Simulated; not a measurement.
# Br: strong compression, part 2 of 3

How does Br (hcp type) answer strong compression, and how long do frozen cores keep up with all electrons? Methods of the runs shown: LAPW, crystal datasets and norm-conserving. Companion runs by PAW are cited. Its runs: the reference run (LAPW); volume scaled by 1 (crystal datasets and norm-conserving); volume scaled by 0.92 (LAPW and crystal datasets); volume scaled by 0.84 (LAPW and crystal datasets); volume scaled by 0.76 (LAPW); volume scaled by 0.68 (LAPW and norm-conserving); volume scaled by 0.6 (LAPW); volume scaled by 0.52 (LAPW); volume scaled by 0.45 (LAPW, crystal datasets and norm-conserving).

DFT PBE; a cell built from a prototype (hcp type), not taken from measurement. «Crystal datasets» are all-electron PAW datasets made for this crystal.

### Step 6. Volume scaled by 0.92, crystal datasets

input.yaml reads:

```yaml
crystal:
  lattice:
    - [3.7619665892, 1.0e-10, 0.0]
    - [-1.8809832946, 3.2579586344, 0.0]
    - [0.0, 0.0, 4.309427813]
  atoms:
    - { symbol: Br, position: [0.3333333333, 0.6666666667, 0.25] }
    - { symbol: Br, position: [0.6666666667, 0.3333333333, 0.75] }
kpoints:
  mp_grid: { grid: [14, 14, 8] }
scf:
  occupations: { method: fermi_dirac, width: 0.05 }
hamiltonian:
  xc: pbe
  pseudopotentials: { kind: all_electron, datasets: crystal }
output:
  forces: true
  stress: true
  eigenvalues: true
```

The run is started by

```sh
dft run input.yaml --threads 1 --pin off --max-ram 2048MiB --backend cpu --events-out ev --progress --plain --runs-dir out
```

The log of the run (excerpt; [...] marks lines left out):

```text
[...]
Pseudopotentials: kind: all_electron
Pseudopotential: Br, paw, valence charge 7, recommended cutoff 180 eV (normal), Koelling and Harmon's equation, gaussian nucleus
Functional definition: PBE
[...]
Crystal: 2 atoms, lattice volume = 52.818 Å³
Basis set: ecut = 180 eV, 291 PW (Γ), exchange–correlation on 36×36×40 points (8 copies of the dense FFT grid, shifted against one another)
[...]
  atom   1  Br    -0.00000000    -0.00000000     0.00000000
  atom   2  Br     0.00000000     0.00000000     0.00000000
[...]
--- Stress (GPa, compression-positive) ---
        2.281817      -0.000000       0.000000
        0.000000       2.281817       0.000000
        0.000000       0.000000       2.288880
  P = ⅓ Tr σ = 2.2842 GPa (22.842 kbar)
--- Band table (eV; the first three rows and the last of 120) ---
  k-point 0: bands = ["-9.1101", "-6.3624", "2.2937", "4.8177", "4.8177", "6.7055", "6.7055", "7.9602", "12.9148"]
[...]
```

Wall time 6.4 s (1 thread of Arm Neoverse V1, shared host); peak memory 0.32 GiB.

This run gives: pressure 2.28 GPa; no gap.

### Step 7. Volume scaled by 0.84, LAPW

input.yaml reads:

```yaml
crystal:
  lattice:
    - [3.5920633964, 0.0, 0.0]
    - [-1.7960316982, 3.1108181533, 0.0]
    - [0.0, 0.0, 4.3157169309]
  atoms:
    - { symbol: Br, position: [0.3333333333, 0.6666666667, 0.25] }
    - { symbol: Br, position: [0.6666666667, 0.3333333333, 0.75] }
kpoints:
  mp_grid: { grid: [14, 14, 8] }
scf:
  occupations: { method: fermi_dirac, width: 0.05 }
hamiltonian:
  xc: pbe
  pseudopotentials: { kind: all_electron, lapw: { basis_error: 0.001 } }
output:
  forces: true
  stress: true
  eigenvalues: true
  populations: true
```

The run is started by

```sh
dft run input.yaml --threads 1 --pin off --max-ram 2048MiB --backend cpu --events-out ev --progress --plain --runs-dir out
```

The log of the run (excerpt; [...] marks lines left out):

```text
Br: projections on atomic orbitals take those of the free atom 1s2 2s2 2p6 3s2 3p6 3d10 4s2 4p5, of charge +0.00 (hamiltonian.pseudopotentials.projection_atoms)
LAPW: plane waves up to 6.496 Å⁻¹, error target 1.0e-3 eV per atom; small_component_spin mean_spin; Br in spheres of 1.496 Å, 25 of its electrons in bands, Dirac shells []
[...]
[... 1 set-up line as earlier in the session ...]
[...]
  atom   2  Br     0.00000000     0.00000000    -0.00000000
[...]
--- Stress (GPa, compression-positive) ---
        5.947963       0.000000      -0.000000
        0.000000       5.947963      -0.000000
       -0.000000      -0.000000       5.902328
  P = ⅓ Tr σ = 5.9328 GPa (59.328 kbar)
--- Band table (eV; the first three rows and the last of 120) ---
[...]
--- Löwdin populations: 2 sites ---
  site symbol       q [e]
     0     Br     34.9708
     1     Br     34.9708
  spilling = 0.000835 (of n_electrons = 70.000000)
```

Run time: 24 s. Hardware: 1 thread of Arm Neoverse V1, shared host; peak memory 0.37 GiB.

Result: pressure 5.93 GPa; no gap.

### Step 8. Volume scaled by 0.84, crystal datasets

Changes to input.yaml since step 7:

```diff
@@ -14,3 +14,3 @@
   xc: pbe
-  pseudopotentials: { kind: all_electron, lapw: { basis_error: 0.001 } }
+  pseudopotentials: { kind: all_electron, datasets: crystal }
 output:
@@ -19,2 +19 @@
   eigenvalues: true
-  populations: true
```

The run is started by

```sh
dft run input.yaml --threads 1 --pin off --max-ram 2048MiB --backend cpu --events-out ev --progress --plain --runs-dir out
```

The log of the run (excerpt; [...] marks lines left out):

```text
[...]
[... 3 set-up lines as earlier in the session ...]
[...]
Crystal: 2 atoms, lattice volume = 48.225 Å³
Basis set: ecut = 180 eV, 249 PW (Γ), exchange–correlation on 32×32×40 points (8 copies of the dense FFT grid, shifted against one another)
[...]
  atom   1  Br    -0.00000000    -0.00000000     0.00000000
  atom   2  Br     0.00000000     0.00000000    -0.00000000
[...]
--- Stress (GPa, compression-positive) ---
        5.947273       0.000000      -0.000000
        0.000000       5.947273      -0.000000
       -0.000000      -0.000000       5.903855
  P = ⅓ Tr σ = 5.9328 GPa (59.328 kbar)
--- Band table (eV; the first three rows and the last of 120) ---
  k-point 0: bands = ["-8.2358", "-5.0618", "3.0128", "6.3157", "6.3157", "8.2493", "8.2493", "9.6891", "14.1786"]
[...]
```

It took 6 s on 1 thread of Arm Neoverse V1, shared host; peak memory 0.31 GiB.

Read from it: pressure 5.93 GPa; no gap.

### Step 9. Volume scaled by 0.76, LAPW

input.yaml reads:

```yaml
crystal:
  lattice:
    - [3.4167572373, 0.0, 0.0]
    - [-1.7083786186, 2.958998566, 0.0]
    - [0.0, 0.0, 4.3156577655]
  atoms:
    - { symbol: Br, position: [0.3333333333, 0.6666666667, 0.25] }
    - { symbol: Br, position: [0.6666666667, 0.3333333333, 0.75] }
kpoints:
  mp_grid: { grid: [14, 14, 8] }
scf:
  occupations: { method: fermi_dirac, width: 0.05 }
hamiltonian:
  xc: pbe
  pseudopotentials: { kind: all_electron, lapw: { basis_error: 0.001 } }
output:
  forces: true
  stress: true
  eigenvalues: true
  populations: true
```

The run is started by

```sh
dft run input.yaml --threads 1 --pin off --max-ram 2048MiB --backend cpu --events-out ev --progress --plain --runs-dir out
```

The log of the run (excerpt; [...] marks lines left out):

```text
Br: projections on atomic orbitals take those of the free atom 1s2 2s2 2p6 3s2 3p6 3d10 4s2 4p5, of charge +0.00 (hamiltonian.pseudopotentials.projection_atoms)
LAPW: plane waves up to 6.705 Å⁻¹, error target 1.0e-3 eV per atom; small_component_spin mean_spin; Br in spheres of 1.462 Å, 25 of its electrons in bands, Dirac shells []
[...]
[... 1 set-up line as earlier in the session ...]
[...]
  atom   2  Br    -0.00000000     0.00000000    -0.00000000
[...]
--- Stress (GPa, compression-positive) ---
       11.958090       0.000000       0.000000
        0.000000      11.958090      -0.000000
        0.000000      -0.000000      11.807854
  P = ⅓ Tr σ = 11.9080 GPa (119.080 kbar)
--- Band table (eV; the first three rows and the last of 120) ---
[...]
--- Löwdin populations: 2 sites ---
  site symbol       q [e]
     0     Br     34.9618
     1     Br     34.9618
  spilling = 0.001093 (of n_electrons = 70.000000)
```

It took 25 s on 1 thread of Arm Neoverse V1, shared host; peak memory 0.37 GiB.

This run gives: pressure 11.91 GPa; no gap.

### Step 10. Volume scaled by 0.68, LAPW

Changes to input.yaml since step 9:

```diff
@@ -2,5 +2,5 @@
   lattice:
-    - [3.4167572373, 0.0, 0.0]
-    - [-1.7083786186, 2.958998566, 0.0]
-    - [0.0, 0.0, 4.3156577655]
+    - [3.2327020706, 0.0, 0.0]
+    - [-1.6163510353, 2.799602116, 0.0]
+    - [0.0, 0.0, 4.3135933517]
   atoms:
```

The run is started by

```sh
dft run input.yaml --threads 1 --pin off --max-ram 2048MiB --backend cpu --events-out ev --progress --plain --runs-dir out
```

The log of the run (excerpt; [...] marks lines left out):

```text
Br: projections on atomic orbitals take those of the free atom 1s2 2s2 2p6 3s2 3p6 3d10 4s2 4p5, of charge +0.00 (hamiltonian.pseudopotentials.projection_atoms)
LAPW: plane waves up to 6.941 Å⁻¹, error target 1.0e-3 eV per atom; small_component_spin mean_spin; Br in spheres of 1.426 Å, 25 of its electrons in bands, Dirac shells []
[...]
[... 1 set-up line as earlier in the session ...]
[...]
  atom   2  Br     0.00000000    -0.00000000    -0.00000000
[...]
--- Stress (GPa, compression-positive) ---
       21.880646       0.000000      -0.000000
        0.000000      21.880646      -0.000000
       -0.000000      -0.000000      21.910225
  P = ⅓ Tr σ = 21.8905 GPa (218.905 kbar)
--- Band table (eV; the first three rows and the last of 120) ---
[...]
--- Löwdin populations: 2 sites ---
  site symbol       q [e]
     0     Br     34.9486
     1     Br     34.9486
  spilling = 0.001469 (of n_electrons = 70.000000)
```

Run time: 25 s. Hardware: 1 thread of Arm Neoverse V1, shared host; peak memory 0.38 GiB.

In short: pressure 21.89 GPa; no gap.

### Step 11. Volume scaled by 0.68, norm-conserving

Changes to input.yaml since step 10:

```diff
@@ -14,3 +14,3 @@
   xc: pbe
-  pseudopotentials: { kind: all_electron, lapw: { basis_error: 0.001 } }
+  pseudopotentials: { kind: nc }
 output:
@@ -19,2 +19 @@
   eigenvalues: true
-  populations: true
```

The run is started by

```sh
dft run input.yaml --threads 1 --pin off --max-ram 2048MiB --backend cpu --events-out ev --progress --plain --runs-dir out
```

The log of the run (excerpt; [...] marks lines left out):

```text
[...]
[... 3 set-up lines as earlier in the session ...]
[...]
Crystal: 2 atoms, lattice volume = 39.039 Å³
Basis set: ecut = 625.861884 eV, 1385 PW (Γ), exchange–correlation on 54×54×72 points (8 copies of the dense FFT grid, shifted against one another)
[...]
  atom   2  Br    -0.00000000     0.00000000     0.00000000
[...]
--- Stress (GPa, compression-positive) ---
       21.838714       0.000000      -0.000000
        0.000000      21.838714      -0.000000
       -0.000000      -0.000000      21.920893
  P = ⅓ Tr σ = 21.8661 GPa (218.661 kbar)
--- Band table (eV; the first three rows and the last of 120) ---
  k-point 0: bands = ["-9.2362", "-5.0445", "1.7286", "7.3311", "7.3311", "9.3468", "9.3468", "11.1128", "14.8086", "17.7722", "19.8897"]
[...]
```

Wall time 4.8 s (1 thread of Arm Neoverse V1, shared host); peak memory 0.28 GiB.

In short: pressure 21.87 GPa; no gap.

### Step 12. Volume scaled by 0.6, LAPW

input.yaml reads:

```yaml
crystal:
  lattice:
    - [3.0467664079, 0.0, 0.0]
    - [-1.5233832039, 2.6385771086, 0.0]
    - [0.0, 0.0, 4.2848397513]
  atoms:
    - { symbol: Br, position: [0.3333333333, 0.6666666667, 0.25] }
    - { symbol: Br, position: [0.6666666667, 0.3333333333, 0.75] }
kpoints:
  mp_grid: { grid: [14, 14, 8] }
  band_path:
    path:
      - [0.0, 0.0, 0.0]
      - [0.5, 0.0, 0.0]
      - [0.3333333333, 0.3333333333, 0.0]
      - [0.0, 0.0, 0.0]
      - [0.0, 0.0, 0.5]
      - [0.5, 0.0, 0.5]
      - [0.3333333333, 0.3333333333, 0.5]
      - [0.0, 0.0, 0.5]
      - [0.5, 0.0, 0.5]
    npoints: 8
scf:
  occupations: { method: fermi_dirac, width: 0.05 }
hamiltonian:
  xc: pbe
  pseudopotentials: { kind: all_electron, lapw: { basis_error: 0.001 } }
output:
  forces: true
  stress: true
  eigenvalues: true
  populations: true
  dos: { projected: true, de: 0.2, e_range: [-14, 8] }
```

The run is started by

```sh
dft run input.yaml --threads 1 --pin off --max-ram 2048MiB --backend cpu --events-out ev --progress --plain --runs-dir out
```

The log of the run (excerpt; [...] marks lines left out):

```text
Br: projections on atomic orbitals take those of the free atom 1s2 2s2 2p6 3s2 3p6 3d10 4s2 4p5, of charge +0.00 (hamiltonian.pseudopotentials.projection_atoms)
LAPW: plane waves up to 7.231 Å⁻¹, error target 1.0e-3 eV per atom; small_component_spin mean_spin; Br in spheres of 1.386 Å, 25 of its electrons in bands, Dirac shells []
[...]
[... 1 set-up line as earlier in the session ...]
[...]
  atom   2  Br     0.00000000     0.00000000     0.00000000
[...]
--- Stress (GPa, compression-positive) ---
       39.263577      -0.000000       0.000000
       -0.000000      39.263577       0.000000
        0.000000       0.000000      39.733781
  P = ⅓ Tr σ = 39.4203 GPa (394.203 kbar)
--- Band table (eV; the first three rows and the last of 120) ---
[...]
--- Löwdin populations: 2 sites ---
  site symbol       q [e]
     0     Br     34.9287
     1     Br     34.9287
  spilling = 0.002036 (of n_electrons = 70.000000)
```

Wall time 28 s (1 thread of Arm Neoverse V1, shared host); peak memory 0.37 GiB.

In short: pressure 39.42 GPa; no gap.

### Step 13. Volume scaled by 0.52, LAPW

input.yaml reads:

```yaml
crystal:
  lattice:
    - [2.8629971094, 0.0, 0.0]
    - [-1.4314985547, 2.4794282277, 0.0]
    - [0.0, 0.0, 4.2055536326]
  atoms:
    - { symbol: Br, position: [0.3333333333, 0.6666666667, 0.25] }
    - { symbol: Br, position: [0.6666666667, 0.3333333333, 0.75] }
kpoints:
  mp_grid: { grid: [14, 14, 8] }
scf:
  occupations: { method: fermi_dirac, width: 0.05 }
hamiltonian:
  xc: pbe
  pseudopotentials: { kind: all_electron, lapw: { basis_error: 0.001 } }
output:
  forces: true
  stress: true
  eigenvalues: true
  populations: true
```

The run is started by

```sh
dft run input.yaml --threads 1 --pin off --max-ram 2048MiB --backend cpu --events-out ev --progress --plain --runs-dir out
```

The log of the run (excerpt; [...] marks lines left out):

```text
Br: projections on atomic orbitals take those of the free atom 1s2 2s2 2p6 3s2 3p6 3d10 4s2 4p5, of charge +0.00 (hamiltonian.pseudopotentials.projection_atoms)
LAPW: plane waves up to 7.619 Å⁻¹, error target 1.0e-3 eV per atom; small_component_spin mean_spin; Br in spheres of 1.337 Å, 25 of its electrons in bands, Dirac shells []
[...]
[... 1 set-up line as earlier in the session ...]
[...]
  atom   2  Br     0.00000000     0.00000000     0.00000000
[...]
--- Stress (GPa, compression-positive) ---
       71.644766       0.000000       0.000000
        0.000000      71.644766       0.000000
        0.000000       0.000000      71.864145
  P = ⅓ Tr σ = 71.7179 GPa (717.179 kbar)
--- Band table (eV; the first three rows and the last of 120) ---
[...]
--- Löwdin populations: 2 sites ---
  site symbol       q [e]
     0     Br     34.8980
     1     Br     34.8980
  spilling = 0.002915 (of n_electrons = 70.000000)
```

Run time: 25 s. Hardware: 1 thread of Arm Neoverse V1, shared host; peak memory 0.4 GiB.

In short: pressure 71.72 GPa; no gap.

(Part 2 of 3 ends here.)
